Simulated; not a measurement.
# Au: the order of phases at one pressure, part 2 of 4

Aim: bring Au in several structures (fcc, bcc, hcp, dhcp, simple hexagonal, beta tin) to one pressure and rank them by enthalpy. The pressure is set by scaling the first phase. Methods of the runs shown: LAPW. Companion runs by PAW are cited.

DFT PBEsol; a cell built from a prototype (fcc type), not taken from measurement. The steps go on from the part before.

### 3 Bcc relaxed under pressure, LAPW

input.yaml

```yaml
crystal:
  lattice:
    - [-1.2861434428, 1.2861434428, 1.2861434428]
    - [1.2861434428, -1.2861434428, 1.2861434428]
    - [1.2861434428, 1.2861434428, -1.2861434428]
  atoms:
    - { symbol: Au, position: [0.0, 0.0, 0.0] }
kpoints:
  mp_grid: { grid: [21, 21, 21] }
scf:
  occupations: { method: fermi_dirac, width: 0.05 }
hamiltonian:
  xc: pbesol
  pseudopotentials: { kind: all_electron, lapw: { basis_error: 0.0005 } }
output:
  forces: true
  stress: true
  eigenvalues: true
relax:
  f_tol: 0.005
  max_steps: 12
  cell: { p_target: 780.0, stress_tol: 0.39 }
```

The run is started by

```console
> dft run input.yaml --threads 1 --pin off --max-ram 3584MiB --backend cpu --events-out ev --progress --plain --runs-dir out
```

Log:

```text
The last accepted step is kept in <dir> (removed where the run ends without a failure and the disk answers)
LAPW: plane waves up to 11.787 Å⁻¹, error target 5.0e-4 eV per atom; small_component_spin mean_spin; Au in spheres of 1.080 Å, 51 of its electrons in bands, Dirac shells []
Engine: dft
Pseudopotentials: kind: all_electron
Pseudopotential: Au, LAPW, valence charge 51, Koelling and Harmon's equation, gaussian nucleus
Functional definition: PBEsol
  exchange = pbesol_x
  correlation = pbesol_c
Crystal: 1 atoms, lattice volume = 8.510 Å³
Basis set: ecut = 529.3463315233158 eV, 225 PW (Γ), exchange–correlation at level 2
Bands: 31, of which v1, the nominal top of the filled ones, is band 26 counted from 1 (25 counted from 0)
Symmetry: 48 space group operations
Space group: Im-3m (ITA 229), of the structure as read, at distance tolerance 2.0e-5 Å
k-points: 286 of 9261
Non-local potential: Au, projectors of the file, none
Initial density: superposition of atomic densities (chi_scale 0.1, normalization cell)
Initial wavefunctions: plane waves of lowest kinetic energy (no species holds an atomic orbital)
Functional: x = pbesol(κ = 0.804, μ = 0.12345679012345678), c = pbesol(β = 0.046)
iter 1 solved again at ethr=1.07e-4 eV; its pass at ethr=1.00e-1 eV (dr2=5.45e-2 eV) is discarded
SCF iter   1: F=—  HF=-517072.398956 eV  |F-HF|=—  |Δ(HF+E_count)|=         —  Δρ=3.87e-2  dr2=5.45e-2  ethr=1.07e-4  ⟨swp⟩=3.0  Hψ=56838  notcnv=0
preconditioner: auto → Kerker (q_TF=auto, 3.677 Å⁻¹)  [metal: Δε(μ)=0.074 eV  Ē_g=27.867 eV  σ=0.050 eV  W_gap=0.34  n_scr=12 (ndim 8)  ℏωp=42.2 eV  f_vac=0.000  D(μ)=0.14/eV (n_scr^D=0)]
SCF iter   2: F=—  HF=-517072.363001 eV  |F-HF|=—  |Δ(HF+E_count)|=   3.60e-2  Δρ=2.16e-2  dr2=2.02e-2  ethr=1.07e-4  ⟨swp⟩=2.0  Hψ=26504  notcnv=0
SCF iter   3: F=—  HF=-517072.356093 eV  |F-HF|=—  |Δ(HF+E_count)|=   6.91e-3  Δρ=9.20e-3  dr2=4.80e-3  ethr=3.97e-5  ⟨swp⟩=2.0  Hψ=25340  notcnv=0
SCF iter   4: F=—  HF=-517072.355423 eV  |F-HF|=—  |Δ(HF+E_count)|=         —  Δρ=3.86e-3  dr2=9.39e-4  ethr=9.41e-6  ⟨swp⟩=2.0  Hψ=25325  notcnv=0
the basis was enlarged: its passes take 390.8 KiB over the memory plan, 1 of 1 planned eigensolver slots
iter 5 solved again at ethr=1.83e-7 eV; its pass at ethr=1.84e-6 eV (dr2=9.32e-5 eV) is discarded
SCF iter   5: F=—  HF=-517072.355283 eV  |F-HF|=—  |Δ(HF+E_count)|=   1.40e-4  Δρ=1.33e-3  dr2=9.31e-5  ethr=1.83e-7  ⟨swp⟩=2.0  Hψ=43500  notcnv=0
SCF iter   6: F=—  HF=-517072.355278 eV  |F-HF|=—  |Δ(HF+E_count)|=   4.78e-6  Δρ=3.34e-4  dr2=3.02e-6  ethr=1.83e-7  ⟨swp⟩=2.0  Hψ=25325  notcnv=0
SCF iter   7: F=-517072.355279 eV  HF=-517072.355279 eV  |F-HF|=1.16e-10  |Δ(HF+E_count)|=   2.86e-7  Δρ=3.22e-5  dr2=2.44e-8  ethr=5.92e-9  ⟨swp⟩=2.0  Hψ=25325  notcnv=0
SCF 1 converged in 7 iterations: F = -517072.355279 eV  dr2 = 2.44e-8
relax step   1: F+E_penalty+E_count = -517072.35527851 eV  Δ(F+E_penalty+E_count) = +0.000e0 eV  max|allowed force component| = 0.000e0 eV/Å  Δτ_max = 0.0000 Å  P = +779.706 GPa  Ω = 8.510 Å³  (7 SCF iters, accepted)
Initial density: handed on by an earlier stage of this run
Initial wavefunctions: those handed on with the density
iter 1 solved again at ethr=1.18e-11 eV; its pass at ethr=1.00e-1 eV (dr2=6.02e-9 eV) is discarded
SCF iter   1: F=—  HF=-517072.355279 eV  |F-HF|=—  |Δ(HF+E_count)|=         —  Δρ=1.58e-5  dr2=6.04e-9  ethr=1.80e-11 (applied; sched 1.18e-11)  ⟨swp⟩=4.7  Hψ=44312  notcnv=0
preconditioner: auto → Kerker (q_TF=auto, 3.677 Å⁻¹)  [metal: Δε(μ)=0.045 eV  Ē_g=27.985 eV  σ=0.050 eV  W_gap=0.22  n_scr=12 (ndim 8)  ℏωp=42.2 eV  f_vac=0.000  D(μ)=0.17/eV (n_scr^D=0)]
SCF iter   2: F=-517072.355279 eV  HF=-517072.355279 eV  |F-HF|=2.91e-10  |Δ(HF+E_count)|=   2.85e-9  Δρ=9.75e-6  dr2=2.45e-9  ethr=1.33e-11 (applied; sched 1.18e-11)  ⟨swp⟩=2.0  Hψ=25325  notcnv=0
SCF 2 converged in 2 iterations: F = -517072.355279 eV  dr2 = 2.45e-9
relax step   2: F+E_penalty+E_count = -517072.35527851 eV  Δ(F+E_penalty+E_count) = -1.746e-9 eV  max|allowed force component| = 0.000e0 eV/Å  Δτ_max = 0.0000 Å  P = +779.706 GPa  Ω = 8.510 Å³  stress off target by 2.94e-1 GPa  SCF on the basis re-selected at this cell (its energy is not comparable with the rows above)  (2 SCF iters)
basis re-selected at this cell: Δ(F+E_penalty+E_count) = -1.746e-9 eV, ΔP = +0.001 GPa vs the last step (what re-selecting the basis moved, after the strain that the cell walked since its last selection, with what the two solves' SCF thresholds leave and, on support functions, any second-order correction that the steps lacked; it is no measure of the basis error at this ecutwfc). This SCF's stress stands 2.94e-1 GPa from its target on what of the cell is left free (relax.cell.stress_tol is 3.90e-1 GPa) and its largest allowed force component is 0.00e0 eV/Å (relax.f_tol is 5.00e-3 eV/Å): within both
SCF converged after 2 iterations
Free energy (F): -517072.355279 eV
Harris-Foulkes:  -517072.355279 eV  (|F-HF|=2.91e-10)
Internal energy: -517072.353902 eV  (E = F + TS)
E sigma→0 (E₀):  -517072.354590 eV
Entropy (-TS):   -0.001377 eV (-1.377 meV/atom)
Fermi energy:    58.450876 eV
--- Per-component energies (eV) ---
  E_band       = -6888.777008
  E_kinetic    = 589421.066851
  E_xc         = -9789.082865
  E_electrostatic = -1096704.337888  (all electrons and nuclei)
  E_smearing   = -0.001377  (= −TS)
  E_closure    = 0.000000  (closes the sum)
  E_atoms      = -517078.755165  (free atoms, spherical and without spin; not in F)
  Σ components = -517072.355279   (vs F -517072.355279, Δ=0.00e0)
  Basis errors (estimates in eV, not in F): energy 1.4e-4 per atom: plane waves 1.2e-4 (6.6e-5 summed), levels above the bands 5.4e-227, relativity 2.7e-8, radial functions 1.7e-5, core shells 1.3e-11; eigenvalues (radial functions only) 1.3e-6; not estimated: angular momenta, meshes, grids; target (lapw.basis_error) 5.0e-4; muffin-tin radii Au 1.080 Å
--- Forces (eV/Å), atoms counted from 1 ---
  atom   1  Au    -0.00000000     0.00000000     0.00000000
  max |Σ_I F_I| component: 1.76e-29 eV/Å
--- Stress (GPa, compression-positive) ---
      779.706240      -0.000000      -0.000000
       -0.000000     779.706240       0.000000
       -0.000000       0.000000     779.706240
  P = ⅓ Tr σ = 779.7062 GPa (7797.062 kbar)
--- Band table (eV; the first three rows and the last of 286) ---
  k-point 0: bands = ["-671.0510", "-487.9473", "-487.9473", "-487.9473", "-268.1502", "-268.1502", "-268.1502", "-268.1192", "-268.1192", "-52.2172", "-24.1944", "-24.1944", "-24.1944", "-24.1805", "-24.1550", "-24.1550", "-24.1550", "-2.5846", "-2.5846", "-2.5846", "37.8584", "46.0513", "46.0513", "46.0513", "51.3959", "51.3959", "70.8812", "70.8812", "70.8812", "90.5157", "90.5157"]
  k-point 1: bands = ["-671.0510", "-487.9473", "-487.9473", "-487.9473", "-268.1502", "-268.1502", "-268.1502", "-268.1192", "-268.1192", "-52.2093", "-24.1942", "-24.1941", "-24.1940", "-24.1811", "-24.1554", "-24.1552", "-24.1551", "-2.6515", "-2.6052", "-2.5851", "38.0384", "45.9574", "46.0473", "46.2185", "51.2420", "51.3982", "71.0215", "71.1563", "71.2823", "88.9317", "89.9581"]
  k-point 2: bands = ["-671.0510", "-487.9473", "-487.9473", "-487.9473", "-268.1502", "-268.1502", "-268.1502", "-268.1192", "-268.1192", "-52.1861", "-24.1938", "-24.1931", "-24.1928", "-24.1829", "-24.1565", "-24.1555", "-24.1553", "-2.8441", "-2.6650", "-2.5865", "38.5536", "45.6918", "46.0265", "46.7151", "50.8736", "51.4102", "71.3990", "71.9647", "72.3707", "86.3888", "88.5276"]
  k-point 285: bands = ["-671.0510", "-487.9473", "-487.9473", "-487.9473", "-268.1501", "-268.1501", "-268.1501", "-268.1192", "-268.1192", "-51.5908", "-24.2318", "-24.1699", "-24.1699", "-24.1699", "-24.1697", "-24.1696", "-24.1696", "-4.4778", "-4.4662", "-4.4662", "39.7981", "39.8387", "55.3472", "55.3472", "55.5145", "64.4625", "65.0807", "65.0807", "78.8005", "83.2501", "84.8059"]
--- Relaxed structure (1 steps of the walk, 1 accepted, 1 SCFs on fresh bases) ---
  F+E_penalty+E_count = -517072.35527851 eV   max|allowed force component| = 0.000e0 eV/Å   (the final SCF, on the basis selected at the relaxed cell)
  cell:  # Å, volume = 8.5100 Å³
    - [-1.2861434428, 1.2861434428, 1.2861434428]
    - [1.2861434428, -1.2861434428, 1.2861434428]
    - [1.2861434428, 1.2861434428, -1.2861434428]
  atoms:
    - { symbol: Au, position: [0.0, 0.0, 0.0] }
```

Run time: 79 s. Hardware: 1 thread of Arm Neoverse V2, shared host; peak memory 0.71 GiB.

Step by step:

```csv
step,energy from step 1 (eV/cell),largest force component (eV/Å),pressure (GPa),volume (Å³)
1,0.0000,0.0000,779.71,8.51
2,0.0000,0.0000,779.71,8.51
```

Step 1 is the start. Step 2 repeats the geometry before on a plane-wave basis chosen anew for that cell, so the energy can jump there without any move; the table keeps such jumps.

| input's cell | before | after | change |
| --- | --- | --- | --- |
| a (Å) | 2.228 | 2.228 | +0.0 % |
| b (Å) | 2.228 | 2.228 | +0.0 % |
| c (Å) | 2.228 | 2.228 | +0.0 % |
| volume (Å³/atom) | 8.51 | 8.51 | +0.0 % |

In short: pressure 779.71 GPa; no gap.

(Part 2 of 4 ends here.)
